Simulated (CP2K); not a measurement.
# PM6 run of CH7N2SV (SMILES [CH3][V]([NH2])([NH2])=[S])

Aim: the energy change on altering one bond length of CH7N2SV at PM6, from 2 runs. 

The calculation is run with CP2K 2026.2.

## Step 1: The molecule

The species is CH7N2SV (12 atoms), meant as a singlet with charge 0. SMILES: `[CH3][V]([NH2])([NH2])=[S]`. Geometry: a rough force-field guess. This is one conformer, not always the lowest.

Bond lengths: C1–V2 2.079 Å, V2–N3 2.021 Å, V2–N4 2.015 Å, V2–S5 2.006 Å, C1–H6 1.151 Å, C1–H7 1.094 Å, C1–H8 1.130 Å, N3–H9 1.080 Å, N3–H10 1.062 Å, N4–H11 1.092 Å, N4–H12 1.082 Å. Some angles: C1–V2–N3 108.3°, C1–V2–N4 111.3°, C1–V2–S5 110.5°, N3–V2–N4 108.3°, N3–V2–S5 109.9°, N4–V2–S5 108.5°, V2–C1–H6 112.2°, V2–C1–H7 112.7°, V2–C1–H8 110.3°, V2–N3–H9 109.9°.

## Step 2: Energy and forces at PM6

The input, calc.inp:

```
&FORCE_EVAL
  METHOD Quickstep
  &DFT
    &QS
      METHOD PM6
      EPS_DEFAULT 1.0E-10
      &SE
        &COULOMB
          CUTOFF [angstrom] 50
          RC_RANGE [angstrom] 0
        &END COULOMB
        &EXCHANGE
          CUTOFF [angstrom] 50
          RC_RANGE [angstrom] 0
        &END EXCHANGE
      &END SE
    &END QS
    # no periodic images
    &POISSON
      PERIODIC NONE
      POISSON_SOLVER ANALYTIC
    &END POISSON
    &SCF
      SCF_GUESS ATOMIC
      EPS_SCF 1.0E-06
      MAX_SCF 150
      ADDED_MOS 2
      &DIAGONALIZATION
        ALGORITHM STANDARD
      &END DIAGONALIZATION
      &MIXING
        METHOD DIRECT_P_MIXING
        ALPHA 0.4
      &END MIXING
      &SMEAR ON
        METHOD FERMI_DIRAC
        ELECTRONIC_TEMPERATURE [K] 300
      &END SMEAR
    &END SCF
    # extra output
    &PRINT
      &MOMENTS
        PERIODIC F
        REFERENCE COM
        MAX_MOMENT 1
      &END MOMENTS
      &MO ON
        ENERGIES T
        OCCUPATION_NUMBERS T
        NDIGITS 6
        &EACH
          QS_SCF 0
        &END EACH
        ADD_LAST NUMERIC
      &END MO
      &HIRSHFELD OFF
      &END HIRSHFELD
    &END PRINT
  &END DFT
  # atoms, cell and kinds
  &SUBSYS
    &CELL
      ABC 12 12.6 12
      PERIODIC NONE
    &END CELL
    &COORD
      C     -1.136300     1.099600     0.138200
      V      0.456800    -0.062400    -0.519500
      N      1.896600    -0.024300     0.897800
      N     -0.103200    -1.977200    -0.803100
      S      1.182200     0.652700    -2.247200
      H     -0.840700     2.203600     0.278400
      H     -1.557000     0.743900     1.083700
      H     -1.942100     1.142900    -0.652800
      H      2.045800     0.988500     1.242300
      H      1.552500    -0.535400     1.763300
      H     -0.422300    -2.364100     0.166900
      H     -1.055300    -1.922800    -1.314100
    &END COORD
    &TOPOLOGY
      &CENTER_COORDINATES
      &END CENTER_COORDINATES
    &END TOPOLOGY
  &END SUBSYS
  # extra output
  &PRINT
    &FORCES ON
    &END FORCES
  &END PRINT
&END FORCE_EVAL
&GLOBAL
  PROJECT calc
  RUN_TYPE ENERGY_FORCE
  PRINT_LEVEL MEDIUM
&END GLOBAL
```

Started as:

```console
OMP_NUM_THREADS=1 cp2k.psmp calc.inp > calc.out
```

The program printed:

```text
CP2K| version string:                                       CP2K version 2026.2
[...]
 GLOBAL| Method name                                                        CP2K
[...]
 GLOBAL| Run type                                                   ENERGY_FORCE
[...]
                             - Atoms:                                         12
[...]
                             - Spherical basis functions:                     37
[...]
 Number of electrons:                                                         32
[...]
     1 P_Mix/Diag. 0.40E+00    0.0     0.81881254       -24.3128156477 -2.43E+01
[...]
    25 DIIS/Diag.  0.25E-06    0.0     0.00000097       -31.3870256522 -2.74E-12
  *** SCF run converged in    25 steps ***
  Core-core repulsion energy [eV]:                           2130.26235946111592
  Core Hamiltonian energy [eV]:                             -1353.10091222195979
  Two-electron integral energy [eV]:                        -3262.49170075375559
  Electronic energy [eV]:                                   -2984.34676259883736
  Electronic entropic energy:                                  -0.00000000000000
  Fermi energy:                                                -0.04990315918181
  Total energy [eV]:                                         -854.08440313772189
  Atomic reference energy [eV]:                               857.42525438268956
  Heat of formation [kcal/mol]:                                77.04186603784980
[...]
 SE_DIPOLE| Moment [Debye]          3.55536205       0.11220363      -4.62560560
 SE_DIPOLE| Derivative [a.u.]       0.00000000       0.00000000       0.00000000
 ENERGY| Total FORCE_EVAL ( QS ) energy [hartree]            -31.387025652206269
 FORCES| Atomic forces [hartree/bohr]
 FORCES|   Atom     x               y               z               |f|
 FORCES|      1 -1.50319085E-02  3.08060216E-02 -5.05896749E-03   3.46491327E-02
 FORCES|      2  1.30936214E-02 -4.75617737E-02  5.27897391E-02   7.22517944E-02
 FORCES|      3 -4.21160050E-02  2.88328478E-02  1.69331424E-02   5.37756665E-02
 FORCES|      4 -5.12898998E-02  2.67367547E-02  2.99476120E-02   6.51334579E-02
 FORCES|      5  1.22982723E-02  1.70463862E-02 -3.45517982E-02   4.04432138E-02
 FORCES|      6 -1.69732188E-03 -2.72140255E-02 -3.22331358E-03   2.74567631E-02
 FORCES|      7  2.98453161E-03 -1.08019861E-03 -4.62190401E-03   5.60680431E-03
 FORCES|      8  1.34578723E-02 -4.72002621E-03  1.18321767E-02   1.85308764E-02
 FORCES|      9  5.15113108E-03 -3.19021291E-02 -1.49609843E-02   3.56105468E-02
 FORCES|     10  1.17468334E-02  7.19726745E-03 -2.26736866E-02   2.65308276E-02
 FORCES|     11  1.83920311E-02  9.16895678E-03 -3.06316828E-02   3.68868075E-02
 FORCES|     12  3.30108420E-02 -7.31008143E-03  4.21966676E-03   3.40728420E-02
 FORCES| Sum     3.19189120E-16  8.32667268E-16  8.04911693E-16
[...]
```

Run time: 0.84 s. Hardware: 1 thread of Intel Xeon 6975P-C (Granite Rapids), shared host; peak memory 0.19 GiB.

## Step 3: The distorted shape at the same level

The input, qs.inp:

```
&force_eval
  method Quickstep
  &dft
    # Quickstep
    &qs
      method PM6
      eps_default 1.0E-10
      &se
        &coulomb
          cutoff [angstrom] 50
          rc_range [angstrom] 0
        &end
        &exchange
          cutoff [angstrom] 50
          rc_range [angstrom] 0
        &end
      &end
    &end
    # isolated system
    &poisson
      periodic NONE
      poisson_solver ANALYTIC
    &end
    # self-consistent field
    &scf
      scf_guess ATOMIC
      eps_scf 1.0E-06
      max_scf 150
      added_mos 2
      &diagonalization
        algorithm STANDARD
      &end
      &mixing
        method DIRECT_P_MIXING
        alpha 0.4
      &end
      &smear ON
        method FERMI_DIRAC
        electronic_temperature [K] 300
      &end
    &end
    &print
      &moments
        periodic F
        reference COM
        max_moment 1
      &end
      &mo ON
        energies T
        occupation_numbers T
        ndigits 6
        &each
          qs_scf 0
        &end
        add_last NUMERIC
      &end
      &hirshfeld OFF
      &end
    &end
  &end
  &subsys
    &cell
      abc 12 12.6 12
      periodic NONE
    &end
    &coord
      C     -0.989054     1.224096    -0.192727
      V      0.604046     0.062096    -0.850427
      N      2.043846     0.100196     0.566873
      N      0.044046    -1.852704    -1.134027
      S      1.329446     0.777196    -2.578127
      H     -0.693454     2.328096    -0.052527
      H     -1.557000     0.743900     1.083700
      H     -1.794854     1.267396    -0.983727
      H      2.193046     1.112996     0.911373
      H      1.699746    -0.410904     1.432373
      H     -0.275054    -2.239604    -0.164027
      H     -0.908054    -1.798304    -1.645027
    &end
    &topology
      &center_coordinates
      &end
    &end
  &end
  # extra output
  &print
    &forces ON
    &end
  &end
&end

&global
  project qs
  run_type ENERGY_FORCE
  print_level MEDIUM
&end
```

Started as:

```console
OMP_NUM_THREADS=1 cp2k.psmp -i qs.inp -o qs.out
```

The program printed, cut to the lines that bear on the results:

```text
CP2K| version string:                                       CP2K version 2026.2
[...]
 GLOBAL| Method name                                                        CP2K
[...]
 GLOBAL| Run type                                                   ENERGY_FORCE
[...]
                             - Atoms:                                         12
[...]
                             - Spherical basis functions:                     37
[...]
 Number of electrons:                                                         32
[...]
     1 P_Mix/Diag. 0.40E+00    0.0     0.81892252       -24.4420278494 -2.44E+01
[...]
    25 DIIS/Diag.  0.27E-06    0.0     0.00000096       -31.3361047863 -3.28E-12
  *** SCF run converged in    25 steps ***
  Core-core repulsion energy [eV]:                           2113.99936080361067
  Core Hamiltonian energy [eV]:                             -1347.86028987259192
  Two-electron integral energy [eV]:                        -3237.67569367879423
  Electronic energy [eV]:                                   -2966.69813671198881
  Electronic entropic energy:                                  -0.00000000000000
  Fermi energy:                                                -0.04937595763698
  Total energy [eV]:                                         -852.69877590837848
  Atomic reference energy [eV]:                               857.42525438268956
  Heat of formation [kcal/mol]:                               108.99519156896079
[...]
 SE_DIPOLE| Moment [Debye]          3.71315803       0.08817922      -4.79134571
 SE_DIPOLE| Derivative [a.u.]       0.00000000       0.00000000       0.00000000
 ENERGY| Total FORCE_EVAL ( QS ) energy [hartree]            -31.336104786268201
[...]
```

Wall time 0.86 s (1 thread of Intel Xeon 6975P-C (Granite Rapids), shared host); peak memory 0.19 GiB.

## Step 4: Summary of results

Level: PM6.

| quantity | value |
| --- | --- |
| first shape: total energy | -31.38703 Eh |
| first shape: dipole moment | 5.84 D |
| first shape: HOMO energy | -8.03 eV |
| first shape: LUMO energy | -0.48 eV |
| first shape: HOMO–LUMO gap | 7.55 eV |
| first shape: heat of formation at this unrelaxed shape | 77.0 kcal/mol |
| first shape: largest force on an atom | 3.715 eV/Å |
| distorted shape: total energy | -31.33610 Eh |
| distorted shape: dipole moment | 6.06 D |
| distorted shape: HOMO energy | -8.01 eV |
| distorted shape: LUMO energy | -0.47 eV |
| distorted shape: HOMO–LUMO gap | 7.54 eV |
| distorted shape: heat of formation at this unrelaxed shape | 109.0 kcal/mol |
| distorted shape: largest force on an atom | 5.716 eV/Å |
| energy change with the C1–H7 bond stretched from 1.094 to 1.477 Å | 1.386 eV |

**Reading.** With the C1–H7 bond stretched from 1.094 to 1.477 Å the energy rises by 1.39 eV (32 kcal/mol). The first shape isn't relaxed at this level, so the change isn't measured from a minimum. The largest force (first shape) is 3.72 eV/Å: the shape isn't a stationary point for this species at this level.
